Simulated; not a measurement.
# CaZrN2: what a guessed cell relaxes into, part 2 of 2

Aim: relax a trial structure of CaZrN2 and see where it ends.

DFT PBE, scalar-relativistic, plane waves, PAW. Earlier steps stand in the parts before.

## Step 4: Spin check on a coarse mesh

File input.yaml:

```yaml
crystal:
  lattice:
    - [3.3657602082, 0.0, 0.0]
    - [-1.6828801041, 2.9148338433, 0.0]
    - [0.0, 0.0, 6.7660609031]
  atoms:
    - { symbol: Ca, position: [0.3333333333, 0.6666666667, 0.0] }
    - { symbol: Zr, position: [0.6666666667, 0.3333333333, 0.5], spin: 1.0 }
    - { symbol: "N", position: [0.3333333333, 0.6666666667, 0.3264732979] }
    - { symbol: "N", position: [0.3333333333, 0.6666666667, 0.6735267021] }
basis:
  ecutwfc: 420
kpoints:
  mp_grid: { grid: [6, 6, 4] }
hamiltonian:
  xc: pbe
scf:
  occupations: { method: gaussian, width: 0.1 }
  lower_state_search: "off"
output:
  forces: true
  stress: true
  eigenvalues: true
  populations: true
magnetization:
  spin_polarized: true
```

Run with:

```sh
> dft run input.yaml --threads 1 --pin off --max-ram 2560MiB --backend cpu --events-out ev --progress --plain --runs-dir out
```

What it wrote, shortened:

```text
[...]
SCF converged after 23 iterations
Magnetization: 0.1642 μB (16.0821 up, 15.9179 down)
Absolute magnetization: 0.2043 μB (∫|ρ↑−ρ↓|, with the PAW one-centre terms)
Spin contamination: 0.0268 ħ² per cell (⟨S²⟩ above its minimum at these occupations)
Per-site moments (μB) at R_I (Å): [(0.028733233274769104, 0.911187014441265), (0.009306846671724878, 0.9365300382774557), (-0.009334291148562952, 0.911187014441265), (-0.009334291148562846, 0.9111870144412653)]
Free energy (F): -6770.810125 eV
[...]
E sigma→0 (E₀):  -6770.804263 eV
Entropy (-TS):   -0.011724 eV (-2.931 meV/atom)
Fermi energy:    9.835408 eV
[...]
--- Forces (eV/Å), atoms counted from 1 ---
  atom   1  Ca    -0.00000000     0.00000000     0.00000000
  atom   2  Zr     0.00000000    -0.00000000     0.00000000
  atom   3  N      0.00000000    -0.00000000     0.00208292
  atom   4  N      0.00000000    -0.00000000    -0.00208292
[...]
--- Stress (GPa, compression-positive) ---
       -0.011839      -0.000000      -0.000000
       -0.000000      -0.011839       0.000000
       -0.000000       0.000000      -0.116817
  P = ⅓ Tr σ = -0.0468 GPa (-0.468 kbar)
--- Band table (eV; the first three rows and the last of 42) ---
  k-point 0 ↑: bands = ["-38.9934", "-30.8544", "-17.0902", "-16.7952", "-16.7952", "-11.8552", "-11.8552", "-11.7750", "-4.3579", "-2.0075", "4.6961", "6.9450", "6.9450", "8.0765", "8.2683", "8.2683", "9.9558", "12.8361", "13.0316", "13.0316", "14.1213"]
[...]
--- Löwdin populations: 4 sites ---
  site symbol       q [e]    m [muB]
     0     Ca      8.6458     0.1038
     1     Zr     10.9426     0.0317
     2      N      5.9726    -0.0085
     3      N      5.9726    -0.0085
  spilling = 0.014574 (of n_electrons = 32.000000)
```

Wall time 8.6 s (1 thread of Intel Xeon Platinum 8488C (Sapphire Rapids), shared host); peak memory 0.43 GiB.

By site:

```csv
atom,moment in the atom's sphere (μB),Löwdin electrons
Ca1,0.03,8.65
Zr2,0.01,10.94
N3,-0.01,5.97
N4,-0.01,5.97
```

The Löwdin counts miss 0.47 of the 32 electrons, which the atomic orbitals do not span, so they are no charges.

The same cell is solved with trial moments on Zr. The largest site moment that stays is 0.03 μB and the cell's total 0.16 μB. The workflow keeps spin only above 0.25 μB on a site, so the next run goes without spin.

## Step 5: Full relaxation

The end of the coarse run is made exact in the group found at a tolerance of 0.06 Å and reduced to its primitive cell.

File input.yaml:

```yaml
crystal:
  lattice:
    - [3.3657602082, 0.0, 0.0]
    - [-1.6828801041, 2.9148338433, 0.0]
    - [0.0, 0.0, 6.7660609031]
  atoms:
    - { symbol: Ca, position: [0.3333333333, 0.6666666667, 0.0] }
    - { symbol: Zr, position: [0.6666666667, 0.3333333333, 0.5] }
    - { symbol: "N", position: [0.3333333333, 0.6666666667, 0.3264732979] }
    - { symbol: "N", position: [0.3333333333, 0.6666666667, 0.6735267021] }
basis:
  ecutwfc: 420
kpoints:
  mp_grid: { grid: [18, 18, 8] }
hamiltonian:
  xc: pbe
scf:
  occupations: { method: gaussian, width: 0.1 }
output:
  forces: true
  stress: true
  eigenvalues: true
relax:
  adjacent_minimum: "off"
  f_tol: 0.01
  max_steps: 80
  cell: { stress_tol: 0.05 }
```

Run with:

```sh
> dft run input.yaml --threads 1 --pin off --max-ram 2560MiB --backend cpu --events-out ev --progress --plain --runs-dir out
```

What it wrote:

```text
Warning: RAYON_NUM_THREADS=1 ignored (pool sized by the plan → 1); use --threads N
Engine: dft, x86_64-unknown-linux-gnu
Pseudopotentials: kind: paw
Pseudopotential: Ca, paw, valence charge 10, recommended cutoff 420 eV (normal), Ca.paw
Pseudopotential: Zr, paw, valence charge 12, recommended cutoff 420 eV (normal), Zr.paw
Pseudopotential: N, paw, valence charge 5, recommended cutoff 420 eV (normal), N.paw
Functional definition: PBE
  parameter kappa = 0.804
  parameter beta = 0.06672455060314922
  exchange = pbe_x(kappa = kappa, mu = beta*pi^2/3)
  correlation = pbe_c(beta = beta)
Crystal: 4 atoms, lattice volume = 66.379 Å³
Basis set: ecut = 420 eV, 1307 PW (Γ), exchange–correlation on 48×48×96 points (8 copies of the dense FFT grid, shifted against one another)
Bands: 20, of which v1, the nominal top of the filled ones, is band 16 counted from 1 (15 counted from 0)
Symmetry: 12 space group operations
Space group: P-6m2 (ITA 187), of the structure as read, at distance tolerance 4.0e-5 Å
k-points: 185 of 2592 (time reversal used)
Non-local potential: Ca, projectors of the file, l = 0: 3, l = 1: 2, l = 2: 2
Non-local potential: Zr, projectors of the file, l = 0: 3, l = 1: 2, l = 2: 2, l = 3: 2
Non-local potential: N, projectors of the file, l = 0: 2, l = 1: 2, l = 2: 1
PAW form: soft (Blöchl's): semilocal exchange-correlation on the pseudo side does not see the compensation charge
PAW one-centre angular grid: Ca, 110 points (default); XC on 64 Gauss nodes
PAW one-centre angular grid: Zr, 590 points (default); XC on 64 Gauss nodes
PAW one-centre angular grid: N, 110 points (default); XC on 64 Gauss nodes
Initial density: superposition of atomic densities (neutral atoms: chi_scale 0, normalization atom), corrected by the library's trained network
Initial wavefunctions: pseudopotential atomic-orbital guess
Functional: x = pbe(κ = 0.804, μ = 0.2195149727645171), c = pbe(β = 0.06672455060314922)
SCF iter   1: F=—  HF=-6770.833442 eV  |F-HF|=—  |Δ(HF+E_count)|=         —  Δρ=6.93e-3  dr2=1.34e-1  ethr=1.77e-3  ⟨swp⟩=5.8  Hψ=19946  notcnv=0
preconditioner: auto → Kerker (q_TF=auto, 2.416 Å⁻¹)  [metal: Δε(μ)=0.020 eV  Ē_g=7.006 eV  σ=0.100 eV  W_gap=0.11  n_scr=22 (ndim 8)  ℏωp=18.2 eV  f_vac=0.000  D(μ)=2.52/eV (n_scr^D=22)]
SCF iter   2: F=—  HF=-6770.824336 eV  |F-HF|=—  |Δ(HF+E_count)|=   9.11e-3  Δρ=4.32e-3  dr2=4.60e-2  ethr=4.18e-4  ⟨swp⟩=1.0  Hψ=5180  notcnv=0
SCF iter   3: F=—  HF=-6770.820872 eV  |F-HF|=—  |Δ(HF+E_count)|=   3.46e-3  Δρ=3.84e-3  dr2=2.40e-2  ethr=1.44e-4  ⟨swp⟩=2.0  Hψ=4895  notcnv=0
SCF iter   4: F=—  HF=-6770.818126 eV  |F-HF|=—  |Δ(HF+E_count)|=   2.75e-3  Δρ=9.90e-4  dr2=7.01e-4  ethr=7.51e-5  ⟨swp⟩=2.1  Hψ=4285  notcnv=0
SCF iter   5: F=—  HF=-6770.818016 eV  |F-HF|=—  |Δ(HF+E_count)|=   1.11e-4  Δρ=3.70e-4  dr2=2.48e-4  ethr=2.19e-6  ⟨swp⟩=2.2  Hψ=5564  notcnv=0
SCF iter   6: F=—  HF=-6770.817997 eV  |F-HF|=—  |Δ(HF+E_count)|=   1.86e-5  Δρ=9.86e-5  dr2=8.11e-6  ethr=7.73e-7  ⟨swp⟩=2.0  Hψ=4138  notcnv=0
SCF iter   7: F=—  HF=-6770.817975 eV  |F-HF|=—  |Δ(HF+E_count)|=   2.20e-5  Δρ=2.60e-5  dr2=8.32e-7  ethr=2.53e-8  ⟨swp⟩=2.0  Hψ=5386  notcnv=0
SCF iter   8: F=-6770.817975 eV  HF=-6770.817975 eV  |F-HF|=5.42e-9  |Δ(HF+E_count)|=   1.97e-7  Δρ=5.31e-6  dr2=2.18e-8  ethr=3.13e-10  ⟨swp⟩=3.2  Hψ=15363  notcnv=0
the search or the solves at the SCF's close seem to have found levels that the self-consistency loop had missed (the run counts 3). By its estimate they hold under 1e-12 electrons; where the run keeps them, the occupations were computed again with them
SCF 1 converged in 8 iterations: F = -6770.817975 eV  dr2 = 2.18e-8
relax step   1: F+E_penalty+E_count = -6770.81797517 eV  Δ(F+E_penalty+E_count) = +0.000e0 eV  max|allowed force component| = 8.352e-2 eV/Å  Δτ_max = 0.0000 Å  P = -0.080 GPa  Ω = 66.379 Å³  (8 SCF iters, dr2 threshold 1.00e-7 eV, accepted)
Crystal: 4 atoms, lattice volume = 66.610 Å³
Initial density: handed on by an earlier stage of this run
Initial wavefunctions: those handed on with the density
iter 1 solved again at ethr=2.21e-5 eV; its pass at ethr=3.10e-3 eV (dr2=7.06e-3 eV) is discarded
SCF iter   1: F=—  HF=-6770.818350 eV  |F-HF|=—  |Δ(HF+E_count)|=         —  Δρ=1.91e-3  dr2=6.88e-3  ethr=2.21e-5  ⟨swp⟩=2.4  Hψ=22826  notcnv=0
preconditioner: auto → Kerker (q_TF=auto, 2.414 Å⁻¹)  [metal: Δε(μ)=0.011 eV  Ē_g=7.135 eV  σ=0.100 eV  W_gap=0.06  n_scr=22 (ndim 8)  ℏωp=18.2 eV  f_vac=0.000  D(μ)=2.42/eV (n_scr^D=22)]
SCF iter   2: F=—  HF=-6770.817778 eV  |F-HF|=—  |Δ(HF+E_count)|=   5.71e-4  Δρ=9.97e-4  dr2=1.37e-3  ethr=2.15e-5  ⟨swp⟩=1.7  Hψ=3882  notcnv=0
SCF iter   3: F=—  HF=-6770.817625 eV  |F-HF|=—  |Δ(HF+E_count)|=   1.53e-4  Δρ=5.40e-4  dr2=9.04e-4  ethr=4.28e-6  ⟨swp⟩=2.0  Hψ=5028  notcnv=0
SCF iter   4: F=—  HF=-6770.817523 eV  |F-HF|=—  |Δ(HF+E_count)|=   1.03e-4  Δρ=2.38e-4  dr2=3.65e-5  ethr=2.82e-6  ⟨swp⟩=1.6  Hψ=3824  notcnv=0
SCF iter   5: F=—  HF=-6770.817478 eV  |F-HF|=—  |Δ(HF+E_count)|=   4.47e-5  Δρ=5.01e-5  dr2=2.41e-6  ethr=1.14e-7  ⟨swp⟩=2.2  Hψ=5474  notcnv=0
SCF iter   6: F=-6770.817478 eV  HF=-6770.817478 eV  |F-HF|=1.92e-8  |Δ(HF+E_count)|=   1.03e-7  Δρ=1.42e-5  dr2=1.94e-7  ethr=1.25e-9  ⟨swp⟩=5.4  Hψ=16729  notcnv=0
SCF 2 converged in 6 iterations: F = -6770.817478 eV  dr2 = 1.94e-7
relax step   2: F+E_penalty+E_count = -6770.81747785 eV  Δ(F+E_penalty+E_count) = +4.973e-4 eV  max|allowed force component| = 3.333e-2 eV/Å  Δτ_max = 0.0087 Å  P = -0.118 GPa  Ω = 66.610 Å³  energy of the carried Pulay correction = -3.660e-4 eV  (6 SCF iters, dr2 threshold 4.00e-7 eV, rejected (line search))
Crystal: 4 atoms, lattice volume = 66.360 Å³
iter 1 solved again at ethr=6.54e-6 eV; its pass at ethr=3.10e-3 eV (dr2=2.09e-3 eV) is discarded
SCF iter   1: F=—  HF=-6770.818966 eV  |F-HF|=—  |Δ(HF+E_count)|=         —  Δρ=1.07e-3  dr2=2.07e-3  ethr=6.54e-6  ⟨swp⟩=3.0  Hψ=22616  notcnv=0
preconditioner: auto → Kerker (q_TF=auto, 2.416 Å⁻¹)  [metal: Δε(μ)=0.007 eV  Ē_g=7.154 eV  σ=0.100 eV  W_gap=0.04  n_scr=22 (ndim 8)  ℏωp=18.2 eV  f_vac=0.000  D(μ)=2.51/eV (n_scr^D=22)]
SCF iter   2: F=—  HF=-6770.818785 eV  |F-HF|=—  |Δ(HF+E_count)|=   1.81e-4  Δρ=5.33e-4  dr2=3.58e-4  ethr=6.46e-6  ⟨swp⟩=2.1  Hψ=4331  notcnv=0
SCF iter   3: F=—  HF=-6770.818743 eV  |F-HF|=—  |Δ(HF+E_count)|=   4.19e-5  Δρ=2.56e-4  dr2=2.12e-4  ethr=1.12e-6  ⟨swp⟩=2.0  Hψ=4988  notcnv=0
SCF iter   4: F=—  HF=-6770.818720 eV  |F-HF|=—  |Δ(HF+E_count)|=   2.29e-5  Δρ=1.08e-4  dr2=6.91e-6  ethr=6.64e-7  ⟨swp⟩=1.8  Hψ=3944  notcnv=0
SCF iter   5: F=—  HF=-6770.818689 eV  |F-HF|=—  |Δ(HF+E_count)|=   3.15e-5  Δρ=3.79e-5  dr2=1.68e-6  ethr=2.16e-8  ⟨swp⟩=2.0  Hψ=5599  notcnv=0
SCF iter   6: F=—  HF=-6770.818689 eV  |F-HF|=—  |Δ(HF+E_count)|=   4.19e-7  Δρ=6.92e-6  dr2=4.50e-8  ethr=5.26e-9  ⟨swp⟩=2.2  Hψ=4417  notcnv=0
SCF iter   7: F=—  HF=-6770.818689 eV  |F-HF|=—  |Δ(HF+E_count)|=   2.85e-9  Δρ=2.18e-6  dr2=4.92e-9  ethr=1.41e-10  ⟨swp⟩=2.4  Hψ=5882  notcnv=0
SCF iter   8: F=—  HF=-6770.818689 eV  |F-HF|=—  |Δ(HF+E_count)|=  4.21e-10  Δρ=4.51e-7  dr2=1.43e-10  ethr=1.54e-11  ⟨swp⟩=2.0  Hψ=5146  notcnv=0
SCF iter   9: F=-6770.818689 eV  HF=-6770.818689 eV  |F-HF|=6.37e-12  |Δ(HF+E_count)|=  5.73e-11  Δρ=1.22e-7  dr2=1.20e-11  ethr=1.00e-12  ⟨swp⟩=4.1  Hψ=13549  notcnv=0
the search or the solves at the SCF's close seem to have found levels that the self-consistency loop had missed (the run counts 1). By its estimate they hold under 1e-12 electrons; where the run keeps them, the occupations were computed again with them
SCF 3 converged in 9 iterations: F = -6770.818689 eV  dr2 = 1.20e-11
relax step   3: F+E_penalty+E_count = -6770.81868861 eV  Δ(F+E_penalty+E_count) = -7.134e-4 eV  max|allowed force component| = 6.891e-3 eV/Å  Δτ_max = 0.0053 Å  P = +0.155 GPa  Ω = 66.360 Å³  energy of the carried Pulay correction = +3.051e-5 eV  (9 SCF iters, accepted)
Crystal: 4 atoms, lattice volume = 66.518 Å³
iter 1 solved again at ethr=3.79e-7 eV; its pass at ethr=3.10e-3 eV (dr2=1.21e-4 eV) is discarded
SCF iter   1: F=—  HF=-6770.818504 eV  |F-HF|=—  |Δ(HF+E_count)|=         —  Δρ=3.39e-4  dr2=1.08e-4  ethr=3.79e-7  ⟨swp⟩=2.9  Hψ=22848  notcnv=0
preconditioner: auto → Kerker (q_TF=auto, 2.415 Å⁻¹)  [metal: Δε(μ)=0.009 eV  Ē_g=7.136 eV  σ=0.100 eV  W_gap=0.05  n_scr=22 (ndim 8)  ℏωp=18.2 eV  f_vac=0.000  D(μ)=2.47/eV (n_scr^D=22)]
SCF iter   2: F=—  HF=-6770.818491 eV  |F-HF|=—  |Δ(HF+E_count)|=   1.35e-5  Δρ=1.42e-4  dr2=1.41e-5  ethr=3.38e-7  ⟨swp⟩=2.0  Hψ=5164  notcnv=0
SCF iter   3: F=—  HF=-6770.818459 eV  |F-HF|=—  |Δ(HF+E_count)|=   3.16e-5  Δρ=5.65e-5  dr2=2.80e-6  ethr=4.40e-8  ⟨swp⟩=2.0  Hψ=4804  notcnv=0
SCF iter   4: F=—  HF=-6770.818459 eV  |F-HF|=—  |Δ(HF+E_count)|=   3.74e-8  Δρ=1.47e-5  dr2=2.21e-7  ethr=8.74e-9  ⟨swp⟩=2.8  Hψ=6453  notcnv=0
SCF iter   5: F=-6770.818459 eV  HF=-6770.818459 eV  |F-HF|=4.67e-9  |Δ(HF+E_count)|=   4.49e-8  Δρ=3.19e-6  dr2=7.16e-9  ethr=2.40e-10  ⟨swp⟩=4.2  Hψ=13797  notcnv=0
SCF 4 converged in 5 iterations: F = -6770.818459 eV  dr2 = 7.16e-9
relax step   4: F+E_penalty+E_count = -6770.81845930 eV  Δ(F+E_penalty+E_count) = +2.293e-4 eV  max|allowed force component| = 2.503e-3 eV/Å  Δτ_max = 0.0004 Å  P = -0.110 GPa  Ω = 66.518 Å³  energy of the carried Pulay correction = -2.200e-4 eV  (5 SCF iters, dr2 threshold 7.67e-8 eV, accepted)
Crystal: 4 atoms, lattice volume = 66.451 Å³
iter 1 solved again at ethr=7.46e-8 eV; its pass at ethr=3.10e-3 eV (dr2=2.39e-5 eV) is discarded
SCF iter   1: F=—  HF=-6770.818624 eV  |F-HF|=—  |Δ(HF+E_count)|=         —  Δρ=1.49e-4  dr2=2.16e-5  ethr=7.46e-8  ⟨swp⟩=2.9  Hψ=22863  notcnv=0
preconditioner: auto → Kerker (q_TF=auto, 2.415 Å⁻¹)  [metal: Δε(μ)=0.009 eV  Ē_g=7.141 eV  σ=0.100 eV  W_gap=0.05  n_scr=22 (ndim 8)  ℏωp=18.2 eV  f_vac=0.000  D(μ)=2.48/eV (n_scr^D=22)]
SCF iter   2: F=—  HF=-6770.818591 eV  |F-HF|=—  |Δ(HF+E_count)|=   3.28e-5  Δρ=6.01e-5  dr2=2.32e-6  ethr=6.74e-8  ⟨swp⟩=2.0  Hψ=5169  notcnv=0
SCF iter   3: F=—  HF=-6770.818591 eV  |F-HF|=—  |Δ(HF+E_count)|=   3.01e-7  Δρ=2.45e-5  dr2=5.74e-7  ethr=7.24e-9  ⟨swp⟩=2.0  Hψ=4799  notcnv=0
SCF iter   4: F=-6770.818590 eV  HF=-6770.818590 eV  |F-HF|=1.63e-9  |Δ(HF+E_count)|=   1.73e-8  Δρ=6.28e-6  dr2=3.87e-8  ethr=1.26e-10  ⟨swp⟩=3.0  Hψ=14247  notcnv=0
SCF 5 converged in 4 iterations: F = -6770.818590 eV  dr2 = 3.87e-8
relax step   5: F+E_penalty+E_count = -6770.81859050 eV  Δ(F+E_penalty+E_count) = -1.312e-4 eV  max|allowed force component| = 3.081e-5 eV/Å  Δτ_max = 0.0002 Å  P = -0.000 GPa  Ω = 66.451 Å³  energy of the carried Pulay correction = -1.134e-4 eV  (4 SCF iters, dr2 threshold 4.04e-8 eV, accepted)
Initial wavefunctions: pseudopotential atomic-orbital guess (no wavefunctions were taken with the density)
iter 1 solved again at ethr=1.79e-6 eV; its pass at ethr=3.10e-3 eV (dr2=5.73e-4 eV) is discarded
SCF iter   1: F=—  HF=-6770.818740 eV  |F-HF|=—  |Δ(HF+E_count)|=         —  Δρ=1.35e-5  dr2=4.80e-8  ethr=1.79e-6  ⟨swp⟩=2.1  Hψ=28008  notcnv=0
eigensolver tolerance schedule: the retry pair's looser diagonalisation over-reported the residual by 11942.26 of it (diagonalisation noise at an unbounded share of the residual, at the tolerance the schedule requests for it); recorded, not acted on — ethr = c·dr2/N_el stays at c = 1.0e-1
preconditioner: auto → Kerker (q_TF=auto, 2.415 Å⁻¹)  [metal: Δε(μ)=0.011 eV  Ē_g=7.140 eV  σ=0.100 eV  W_gap=0.06  n_scr=22 (ndim 8)  ℏωp=18.2 eV  f_vac=0.000  D(μ)=2.48/eV (n_scr^D=22)]
SCF iter   2: F=—  HF=-6770.818709 eV  |F-HF|=—  |Δ(HF+E_count)|=   3.06e-5  Δρ=7.30e-6  dr2=3.16e-8  ethr=1.50e-10  ⟨swp⟩=3.0  Hψ=7392  notcnv=0
SCF iter   3: F=—  HF=-6770.818709 eV  |F-HF|=—  |Δ(HF+E_count)|=   1.47e-8  Δρ=4.14e-6  dr2=9.76e-9  ethr=9.88e-11  ⟨swp⟩=2.0  Hψ=4740  notcnv=0
SCF iter   4: F=—  HF=-6770.818709 eV  |F-HF|=—  |Δ(HF+E_count)|=   4.52e-9  Δρ=2.56e-6  dr2=5.68e-9  ethr=3.05e-11  ⟨swp⟩=2.0  Hψ=5196  notcnv=0
SCF iter   5: F=—  HF=-6770.818709 eV  |F-HF|=—  |Δ(HF+E_count)|=  2.96e-10  Δρ=9.67e-7  dr2=1.86e-10  ethr=1.78e-11  ⟨swp⟩=2.0  Hψ=4773  notcnv=0
SCF iter   6: F=-6770.818709 eV  HF=-6770.818709 eV  |F-HF|=0.00e0  |Δ(HF+E_count)|=  3.06e-10  Δρ=1.89e-7  dr2=1.82e-11  ethr=1.00e-12  ⟨swp⟩=3.0  Hψ=14111  notcnv=0
SCF 6 converged in 6 iterations: F = -6770.818709 eV  dr2 = 1.82e-11
relax step   6: F+E_penalty+E_count = -6770.81870924 eV  Δ(F+E_penalty+E_count) = -1.187e-4 eV  max|allowed force component| = 2.532e-5 eV/Å  Δτ_max = 0.0000 Å  P = +0.002 GPa  Ω = 66.451 Å³  stress off target by 8.67e-3 GPa  SCF on the basis re-selected at this cell (its energy is not comparable with the rows above)  (6 SCF iters)
basis re-selected at this cell: Δ(F+E_penalty+E_count) = -1.187e-4 eV, ΔP = +0.003 GPa vs the last step (what re-selecting the basis moved, of the pressure what is left beyond the Pulay correction that the steps carried, after the strain that the cell walked since its last selection, with what the two solves' SCF thresholds leave and, on support functions, any second-order correction that the steps lacked; it is no measure of the basis error at this ecutwfc). This SCF's stress stands 8.67e-3 GPa from its target on what of the cell is left free (relax.cell.stress_tol is 5.00e-2 GPa) and its largest allowed force component is 2.53e-5 eV/Å (relax.f_tol is 1.00e-2 eV/Å): within both
SCF converged after 6 iterations
Free energy (F): -6770.818709 eV
Harris-Foulkes:  -6770.818709 eV  (|F-HF|=0.00e0)
Internal energy: -6770.806331 eV  (E = F + TS)
E sigma→0 (E₀):  -6770.812520 eV
Entropy (-TS):   -0.012378 eV (-3.094 meV/atom)
Fermi energy:    9.903078 eV
--- Per-component energies (eV) ---
  E_band       = -238.564612
  E_kinetic    = 870.628626
  E_local      = -1982.035387  (includes V_loc(G=0)·N_el)
  E_nonlocal   = 233.361518
  E_hartree    = 668.038033
  E_xc         = -419.876597
  E_vxc        = -515.835098  (∫ρ·V_xc dr)
  E_paw        = -4065.002645  (= ΣΔE_a)
  E_vpaw       = -180.760553  (= ΣTr[D̂ρ^β])
  E_aug_tail   = 0.000193  (compensation charges beyond the density's cutoff)
  E_ewald      = -2075.920073
  E_smearing   = -0.012378  (= −TS)
  E_closure    = 0.000000  (closes the sum)
  Σ components = -6770.818709   (vs F -6770.818709, Δ=0.00e0)
--- Forces (eV/Å), atoms counted from 1 ---
  atom   1  Ca     0.00000000     0.00000000     0.00000000
  atom   2  Zr     0.00000000     0.00000000     0.00000000
  atom   3  N      0.00000000     0.00000000     0.00002532
  atom   4  N      0.00000000     0.00000000    -0.00002532
  max |Σ_I F_I| component: 3.08e-16 eV/Å
--- Stress (GPa, compression-positive) ---
        0.007947       0.000000       0.000000
        0.000000       0.007947       0.000000
        0.000000       0.000000      -0.008667
  P = ⅓ Tr σ = 0.0024 GPa (0.024 kbar)
--- Band table (eV; the first three rows and the last of 185) ---
  k-point 0: bands = ["-39.0388", "-30.7786", "-17.1368", "-16.8433", "-16.8433", "-11.7785", "-11.7785", "-11.7105", "-4.4485", "-2.0591", "4.6584", "6.8502", "6.8502", "8.1953", "8.1953", "8.2731", "9.9423", "12.8257", "13.1586", "13.1586"]
  k-point 1: bands = ["-39.0388", "-30.7786", "-17.1364", "-16.8433", "-16.8433", "-11.7785", "-11.7785", "-11.7131", "-4.4125", "-2.1211", "4.7679", "6.8413", "6.8413", "8.2129", "8.2129", "8.2143", "9.8386", "12.9101", "13.1456", "13.1456"]
  k-point 2: bands = ["-39.0388", "-30.7786", "-17.1354", "-16.8433", "-16.8433", "-11.7786", "-11.7786", "-11.7191", "-4.3183", "-2.2759", "5.0576", "6.8204", "6.8204", "8.0166", "8.2544", "8.2544", "9.6488", "13.0785", "13.1203", "13.1203"]
  k-point 184: bands = ["-38.9726", "-30.7044", "-17.3518", "-17.1925", "-16.9793", "-12.1127", "-12.1117", "-11.6187", "-3.0228", "-2.7805", "5.7537", "6.5021", "6.9255", "6.9776", "8.2665", "8.7591", "11.0480", "11.7072", "11.8362", "12.0754"]
--- Relaxed structure (5 steps of the walk, 4 accepted, 1 SCFs on fresh bases) ---
  F+E_penalty+E_count = -6770.81870924 eV   max|allowed force component| = 2.532e-5 eV/Å   (the final SCF, on the basis selected at the relaxed cell)
  cell:  # Å, volume = 66.4508 Å³
    - [3.370291278570829, 2.515249341330025e-19, 1.659911850880458e-20]
    - [-1.6851456392854145, 2.918757865395474, -8.299559254402101e-21]
    - [3.3368582377214105e-20, 4.358170483270079e-34, 6.755148918215627]
  atoms:
    - { symbol: Ca, position: [0.3333333333333333, 0.6666666666666666, -2.0030158389291425e-21] }
    - { symbol: Zr, position: [0.6666666666666666, 0.33333333333333326, 0.5000000000000001] }
    - { symbol: N, position: [0.3333333333333333, 0.6666666666666666, 0.327271831611137] }
    - { symbol: N, position: [0.3333333333333333, 0.6666666666666666, 0.672728168388863] }
```

It took 97 s on 1 thread of Intel Xeon Platinum 8488C (Sapphire Rapids), shared host; peak memory 0.59 GiB.

Relaxation path:

| step | energy from step 1 (eV/cell) | largest force component (eV/Å) | pressure (GPa) | volume (Å³) |
| --- | --- | --- | --- | --- |
| 1 | 0.0000 | 0.0835 | -0.08 | 66.38 |
| 2 | 0.0005 | 0.0333 | -0.12 | 66.61 |
| 3 | -0.0007 | 0.0069 | 0.15 | 66.36 |
| 4 | -0.0005 | 0.0025 | -0.11 | 66.52 |
| 5 | -0.0006 | 0.0000 | 0.00 | 66.45 |
| 6 | -0.0007 | 0.0000 | 0.00 | 66.45 |

Step 1 is the start. Step 6 repeats the geometry before it on a plane-wave basis chosen anew for that cell, so its energy need not be comparable with the rows above. Step 2 was tried and not accepted.

|  | before | after | change |
| --- | --- | --- | --- |
| a (Å) | 3.366 | 3.370 | +0.1 % |
| b (Å) | 3.366 | 3.370 | +0.1 % |
| c (Å) | 6.766 | 6.755 | -0.2 % |
| volume (Å³/atom) | 16.59 | 16.61 | +0.1 % |
| shortest distance (Å) | 2.209 | 2.211 | +0.1 % |
| space group (0.01 Å) | P-6m2 | P-6m2 | same |

Forces and stress were held to the start's 12 operations: a distortion of lower symmetry was not tested.

## Step 6: Outcome

This closing draws on all 2 parts. Changes of volume or cell count from the first structure of part 1.

| quantity | value |
| --- | --- |
| symmetry at the end (tolerance 0.05 Å) | space group P-6m2 (No. 187) |
| conventional cell | a = 3.370 Å, b = 3.370 Å, c = 6.755 Å, α = 90.00°, β = 90.00°, γ = 120.00° |
| volume | 16.61 Å³/atom |
| energy over the elements (uncorrected; H, N, O, F and Cl as molecules) | -0.52 eV/atom |
| gap on the mesh | none (metal) |

The space group P-6m2 (No. 187) is kept, and the volume per atom shrinks by 8.3 % from the first guess. A negative formation energy is needed for stability but isn't enough; other structures and compounds were not set against it here. No finished test with a distortion of lower symmetry is shown, so the end may be a saddle point. Other magnetic orders were not searched.
